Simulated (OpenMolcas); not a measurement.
**InSiNH6 (SMILES N[SiH2][InH2]), step by step**

We compute a single-point energy (HF/ANO-RCC-MB), then a single-point energy (CASSCF(2,2)/ANO-RCC-VDZP), then an energy scan (CASPT2(2,2)/ANO-RCC-VDZP), then the energy along one coordinate (SC-NEVPT2(2,2)/ANO-RCC-VDZP), then the energy along one coordinate (MC-PDFT[tPBE](2,2)/ANO-RCC-VDZP) of InSiNH6. 

The results are computed with OpenMolcas 26.06.

## Step 1: The molecule

The species is InSiNH6 (9 atoms), meant as a singlet with charge 0. SMILES: `N[SiH2][InH2]`. Geometry: relaxed at PBE0-D4/def2-TZVP. This is one conformer, not always the lowest.

Bond lengths: N1–Si2 1.729 Å, Si2–In3 2.572 Å, N1–H4 1.007 Å, N1–H5 1.008 Å, Si2–H6 1.491 Å, Si2–H7 1.501 Å, In3–H8 1.735 Å, In3–H9 1.730 Å. Some angles: N1–Si2–In3 109.0°, N1–Si2–H6 107.5°, N1–Si2–H7 115.0°, In3–Si2–H6 111.6°, In3–Si2–H7 108.8°, Si2–N1–H4 119.3°, Si2–N1–H5 120.1°, Si2–In3–H8 120.6°, Si2–In3–H9 122.7°, H6–Si2–H7 104.9°.

## Step 2: A single-point energy at HF/ANO-RCC-MB (DKH2) (run 1)

The input, coord.xyz:

```xyz
9

N     -0.891500     0.591400    -1.336400
Si     0.373800     0.744000    -0.168700
In     0.267200    -1.255400     1.446100
H     -1.095600    -0.314200    -1.726600
H     -1.035700     1.316000    -2.022500
H      0.170000     2.036500     0.545200
H      1.758900     0.832100    -0.740700
H     -0.551200    -2.716800     0.991900
H      1.004100    -1.233700     3.011600
```

The input, step1.inp:

```
&GATEWAY
 Coord = coord.xyz
 Basis = ANO-RCC-MB
 Group = NoSym

&SEWARD

&SCF
 PrOrbitals = 0

&LOCALISATION
 Occupied
 Freeze
 Pipek-Mezey

&LOCALISATION
 FileOrb = $Project.LocOrb
 Virtual
 Pipek-Mezey
```

Run with:

```console
$ export MOLCAS_MEM=1860
$ pymolcas step1.inp > step1.log
```

What it wrote:

```text
--- Start Module: gateway ---
[...]
--- Stop Module: gateway /rc=_RC_ALL_IS_WELL_ ---
[...]
      Basis functions           47
[...]
       Convergence after   9 Iterations
[...]
::    Total SCF energy                              -6224.3891206128
[...]
      Total spin, S                                     0.0000000000
[...]
      Total electronic charge=   76.000000
      Total            charge=   -0.000000
[...]
      Dipole Moment (debye):
      Origin of the operator (angstrom)=    0.1776   -0.7073    0.8764
                   X=  3.1344E-02               Y= -4.1205E-01               Z= -9.1420E-01           Total=  1.0033E+00
      Quadrupole Moment (debye*angstrom):
[...]
--- Start Module: localisation ---
[...]
--- Stop Module: localisation /rc=_RC_ALL_IS_WELL_ ---
--- Start Module: localisation ---
[...]
--- Stop Module: localisation /rc=_RC_ALL_IS_WELL_ ---
[...]
```

Wall time 7.2 s (1 thread of Intel Xeon 6975P-C (Granite Rapids), shared host); peak memory 0.41 GiB.

## Step 3: The energy at CASSCF(2,2)/ANO-RCC-VDZP (DKH2, RICD fitting) (run 2)

coord.xyz is that of step 2.

The input, step2.inp:

```
* H6InNSi CASSCF
&GATEWAY
COORD = coord.xyz
BASIS = ANO-RCC-MB
GROUP = NoSym
&SEWARD
&RASSCF
FILEORB = $CurrDir/step1.LocOrb
ALTER = 2
1 25 38
1 39 47
SPIN = 1
NACTEL = 2 0 0
INACTIVE = 37
RAS2 = 2
ORBLISTING = Nothing
>>> COPY $Project.RunFile RUNFIL1
>>> COPY $Project.RasOrb INPORB
&GATEWAY
COORD = coord.xyz
BASIS = ANO-RCC-VDZP
GROUP = NoSym
RICD
&SEWARD
>>> COPY $Project.RunFile RUNFIL2
&EXPBAS
&RASSCF
FILEORB = $Project.ExpOrb
SPIN = 1
NACTEL = 2 0 0
INACTIVE = 37
RAS2 = 2
ORBLISTING = Nothing
```

Run with:

```console
$ export MOLCAS_MEM=1860
$ pymolcas step2.inp > step2.log
```

What it wrote:

```text
--- Start Module: gateway ---
[...]
--- Stop Module: gateway /rc=_RC_ALL_IS_WELL_ ---
[...]
      Basis functions           47
[...]
      Number of active orbitals                  2
[...]
      Spin quantum number                      0.0
[...]
      Active orbitals                            2
[...]
      Number of CSFs                             3
[...]
      Number of root(s) required                 1
[...]
      Convergence after 10 iterations
[...]
      printout of CI-coefficients larger than  0.05 for root  1
      energy=   -6224.405126
      conf/sym  11     Coeff  Weight
             1  20   0.99543 0.99088
             3  02  -0.09549 0.00912
      Natural orbitals and occupation numbers for root  1
      sym 1:   1.981762   0.018238
      ************************************************************************************************************************
      *                                                    Final results                                                     *
[...]
::    RASSCF root number  1 Total energy:  -6224.40512625
[...]
      Basis functions          105
[...]
--- Start Module: expbas ---
[...]
--- Stop Module: expbas /rc=_RC_ALL_IS_WELL_ ---
--- Start Module: rasscf ---
[...]
      Convergence after 15 iterations
[...]
      Natural orbitals and occupation numbers for root  1
      sym 1:   1.983287   0.016713
      ************************************************************************************************************************
      *                                                    Final results                                                     *
[...]
::    RASSCF root number  1 Total energy:  -6224.62317300
[...]
      Total electronic charge=   76.000000
      Total            charge=   -0.000000
[...]
      Dipole Moment (debye):
      Origin of the operator (angstrom)=    0.1776   -0.7073    0.8764
                   X= -1.6070E-01               Y=  2.7874E-01               Z= -1.4543E+00           Total=  1.4895E+00
      Quadrupole Moment (debye*angstrom):
[...]
--- Stop Module: rasscf /rc=_RC_ALL_IS_WELL_ ---
[...]
```

It took 26 s on 1 thread of Intel Xeon 6975P-C (Granite Rapids), shared host; peak memory 0.41 GiB.

## Step 4: The energy along one coordinate at CASPT2(2,2)/ANO-RCC-VDZP (DKH2, RICD fitting, ipea shift 0.25 Eh, pt2 variant SS) (run 3)

The input, step3.input:

```
>>> COPY $CurrDir/step2.RasOrb $Project.RasOrb
>>> ForEach K in (1, 2, 3, 4, 5, 6, 7, 8, 9)

&gateway
 coord=$CurrDir/point$K.xyz
 basis=ANO-RCC-VDZP
 group=NoSym
 ricd

&seward

&rasscf
 fileorb=$Project.RasOrb
 spin=1
 nactel=2 0 0
 inactive=37
 ras2=2
 orblisting=Nothing

&caspt2
 imaginary=0.2
 frozen=24
>>> EndDo
```

Run with:

```console
$ export MOLCAS_MEM=1860
$ pymolcas step3.input > step3.log
```

What it wrote:

```text
[...]
      Basis functions          105
[...]
      Number of active orbitals                  2
[...]
      Spin quantum number                      0.0
[...]
      Active orbitals                            2
[...]
      Number of CSFs                             3
[...]
      Number of root(s) required                 1
[...]
      Convergence after 10 iterations
[...]
      Natural orbitals and occupation numbers for root  1
      sym 1:   1.988466   0.011534
      ************************************************************************************************************************
      *                                                    Final results                                                     *
[...]
::    RASSCF root number  1 Total energy:  -6224.61115493
[...]
::    CASPT2 Root  1     Total energy:  -6225.28767769
[...]
      Convergence after 10 iterations
[...]
      Natural orbitals and occupation numbers for root  1
      sym 1:   1.983287   0.016713
      ************************************************************************************************************************
      *                                                    Final results                                                     *
[...]
      Convergence after 17 iterations
[...]
      Natural orbitals and occupation numbers for root  1
      sym 1:   1.835698   0.164302
      ************************************************************************************************************************
      *                                                    Final results                                                     *
[...]
      Convergence after 19 iterations
[...]
      Natural orbitals and occupation numbers for root  1
      sym 1:   1.656498   0.343502
      ************************************************************************************************************************
      *                                                    Final results                                                     *
[...]
      Convergence after 17 iterations
[...]
      Natural orbitals and occupation numbers for root  1
      sym 1:   1.339070   0.660930
      ************************************************************************************************************************
      *                                                    Final results                                                     *
[...]
::    RASSCF root number  1 Total energy:  -6224.46225661
[...]
::    CASPT2 Root  1     Total energy:  -6225.12127147
[...]
      Convergence after 13 iterations
[...]
::    RASSCF root number  1 Total energy:  -6224.46041624
[...]
::    CASPT2 Root  1     Total energy:  -6225.11694636
[...]
```

Wall time 3 min (1 thread of Intel Xeon 6975P-C (Granite Rapids), shared host); peak memory 0.37 GiB.

The scan, from its lowest point:

| H4–N1 (Å) | energy (kJ/mol) |
| --- | --- |
| 0.906 | 31.2 |
| 1.007 | 0.0 |
| 1.108 | 16.6 |
| 1.259 | 82.5 |
| 1.460 | 191.4 |
| 1.712 | 314.0 |
| 2.014 | 413.6 |
| 2.417 | 468.1 |
| 3.021 | 479.5 |

## Step 5: An energy scan at SC-NEVPT2(2,2)/ANO-RCC-VDZP (DKH2, RICD fitting, pt2 variant SC-NEVPT2) (run 4)

The input, step4.inp:

```
>>> EXPORT MOLCAS_PRINT=2
>>> COPY $CurrDir/step2.RasOrb $Project.RasOrb
>>> ForEach K in (1, 2, 3, 4, 5, 6, 7, 8, 9)

&gateway
  coord=$CurrDir/point$K.xyz
  basis=ANO-RCC-VDZP
  group=NoSym
  ricd

&seward

&rasscf
  fileorb=$Project.RasOrb
  spin=1
  nactel=2 0 0
  inactive=37
  ras2=2
  orblisting=Nothing

&caspt2
  sc-nevpt2
  frozen=24
>>> EndDo
```

Run with:

```console
$ export MOLCAS_MEM=1860
$ pymolcas step4.inp > step4.log
```

What it wrote:

```text
[...]
      Basis functions          105
[...]
      Number of active orbitals                  2
[...]
      Spin quantum number                      0.0
[...]
      Active orbitals                            2
[...]
      Number of CSFs                             3
[...]
      Number of root(s) required                 1
[...]
      Convergence after 10 iterations
[...]
      printout of CI-coefficients larger than  0.05 for root  1
      energy=   -6224.611155
      conf/sym  11     Coeff  Weight
             1  20   0.99711 0.99423
             3  02  -0.07594 0.00577
      Natural orbitals and occupation numbers for root  1
      sym 1:   1.988466   0.011534
      ************************************************************************************************************************
      *                                                    Final results                                                     *
[...]
::    RASSCF root number  1 Total energy:  -6224.61115493
[...]
      E2 (Variational):          -0.6745533997
[...]
::    SC-NEVPT2 Root  1     Total energy:  -6225.28564889
[...]
      Convergence after 10 iterations
[...]
      Natural orbitals and occupation numbers for root  1
      sym 1:   1.983287   0.016713
      ************************************************************************************************************************
      *                                                    Final results                                                     *
[...]
      Convergence after 17 iterations
[...]
      Natural orbitals and occupation numbers for root  1
      sym 1:   1.835698   0.164302
      ************************************************************************************************************************
      *                                                    Final results                                                     *
[...]
      Convergence after 19 iterations
[...]
      Natural orbitals and occupation numbers for root  1
      sym 1:   1.656498   0.343502
      ************************************************************************************************************************
      *                                                    Final results                                                     *
[...]
      Convergence after 17 iterations
[...]
::    RASSCF root number  1 Total energy:  -6224.46225661
[...]
::    SC-NEVPT2 Root  1     Total energy:  -6225.11793841
[...]
      Convergence after 13 iterations
[...]
::    RASSCF root number  1 Total energy:  -6224.46041624
[...]
      E2 (Variational):          -0.6535766348
[...]
      Reference weight:           0.84146
[...]
::    SC-NEVPT2 Root  1     Total energy:  -6225.11399287
[...]
```

It took 3.1 min on 1 thread of Intel Xeon 6975P-C (Granite Rapids), shared host; peak memory 0.37 GiB.

The scan, from its lowest point:

| H4–N1 (Å) | energy (kJ/mol) |
| --- | --- |
| 0.906 | 32.9 |
| 1.007 | 0.0 |
| 1.108 | 15.1 |
| 1.259 | 79.5 |
| 1.460 | 188.6 |
| 1.712 | 314.2 |
| 2.014 | 417.8 |
| 2.417 | 473.2 |
| 3.021 | 483.6 |

## Step 6: The energy along one coordinate at MC-PDFT[tPBE](2,2)/ANO-RCC-VDZP (DKH2, RICD fitting) (run 5)

The input, step5.input:

```
* H6InNSi MC-PDFT
>>> EXPORT MOLCAS_PRINT=2
>>> COPY $CurrDir/step2.RasOrb $Project.RasOrb
>>> ForEach K in (1, 2, 3, 4, 5, 6, 7, 8, 9)
&GATEWAY
Coord=$CurrDir/point$K.xyz
Basis=ANO-RCC-VDZP
Group=NoSym
RICD
&SEWARD
&RASSCF
FileOrb=$Project.RasOrb
Spin=1
Nactel=2 0 0
Inactive=37
Ras2=2
OrbListing=Nothing
&MCPDFT
KSDFT=T:PBE
>>> EndDo
```

Run with:

```console
$ export MOLCAS_MEM=1860
$ pymolcas step5.input > step5.log
```

What it wrote:

```text
--- Start Module: gateway ---
[...]
      Basis functions          105
[...]
      Number of active orbitals                  2
[...]
      Spin quantum number                      0.0
[...]
      Active orbitals                            2
[...]
      Number of CSFs                             3
[...]
      Number of root(s) required                 1
[...]
      Convergence after 10 iterations
[...]
      printout of CI-coefficients larger than  0.05 for root  1
      energy=   -6224.611155
      conf/sym  11     Coeff  Weight
             1  20   0.99711 0.99423
             3  02  -0.07594 0.00577
      Natural orbitals and occupation numbers for root  1
      sym 1:   1.988466   0.011534
      ************************************************************************************************************************
      *                                                    Final results                                                     *
[...]
::    RASSCF root number  1 Total energy:  -6224.61115493
[...]
::    MCPDFT root number  1 Total energy:  -6227.61977974
[...]
      Convergence after 10 iterations
[...]
      Natural orbitals and occupation numbers for root  1
      sym 1:   1.983287   0.016713
      ************************************************************************************************************************
      *                                                    Final results                                                     *
[...]
      Convergence after 17 iterations
[...]
      Natural orbitals and occupation numbers for root  1
      sym 1:   1.835698   0.164302
      ************************************************************************************************************************
      *                                                    Final results                                                     *
[...]
      Convergence after 19 iterations
[...]
      Natural orbitals and occupation numbers for root  1
      sym 1:   1.656498   0.343502
      ************************************************************************************************************************
      *                                                    Final results                                                     *
[...]
      Convergence after 17 iterations
[...]
::    RASSCF root number  1 Total energy:  -6224.46225661
[...]
::    MCPDFT root number  1 Total energy:  -6227.44369820
[...]
      Convergence after 13 iterations
[...]
::    RASSCF root number  1 Total energy:  -6224.46041624
[...]
      Total electronic charge=   76.000000
      Total            charge=   -0.000000
[...]
::    MCPDFT root number  1 Total energy:  -6227.43930431
[...]
```

Wall time 3.1 min (1 thread of Intel Xeon 6975P-C (Granite Rapids), shared host); peak memory 0.37 GiB.

The scan, from its lowest point:

| H4–N1 (Å) | energy (kJ/mol) |
| --- | --- |
| 0.906 | 31.8 |
| 1.007 | 0.0 |
| 1.108 | 15.9 |
| 1.259 | 81.0 |
| 1.460 | 190.9 |
| 1.712 | 319.0 |
| 2.014 | 429.9 |
| 2.417 | 494.1 |
| 3.021 | 505.6 |

## Step 7: Results

| quantity | value |
| --- | --- |
| run 1, HF/ANO-RCC-MB: total energy | -6224.38912 Eh |
| run 1, HF/ANO-RCC-MB: dipole moment | 1.00 D |
| run 1, HF/ANO-RCC-MB: HOMO energy | -9.96 eV |
| run 1, HF/ANO-RCC-MB: LUMO energy | 0.14 eV |
| run 1, HF/ANO-RCC-MB: HOMO–LUMO gap | 10.10 eV |
| run 2, CASSCF(2,2)/ANO-RCC-VDZP: total energy | -6224.62317 Eh |
| run 2, CASSCF(2,2)/ANO-RCC-VDZP: dipole moment (CASSCF density) | 1.49 D |
| run 3, CASPT2(2,2)/ANO-RCC-VDZP: lowest energy of the scan | -6225.29958 Eh |
| run 4, SC-NEVPT2(2,2)/ANO-RCC-VDZP: lowest energy of the scan | -6225.29819 Eh |
| run 5, MC-PDFT[tPBE](2,2)/ANO-RCC-VDZP: lowest energy of the scan | -6227.63188 Eh |
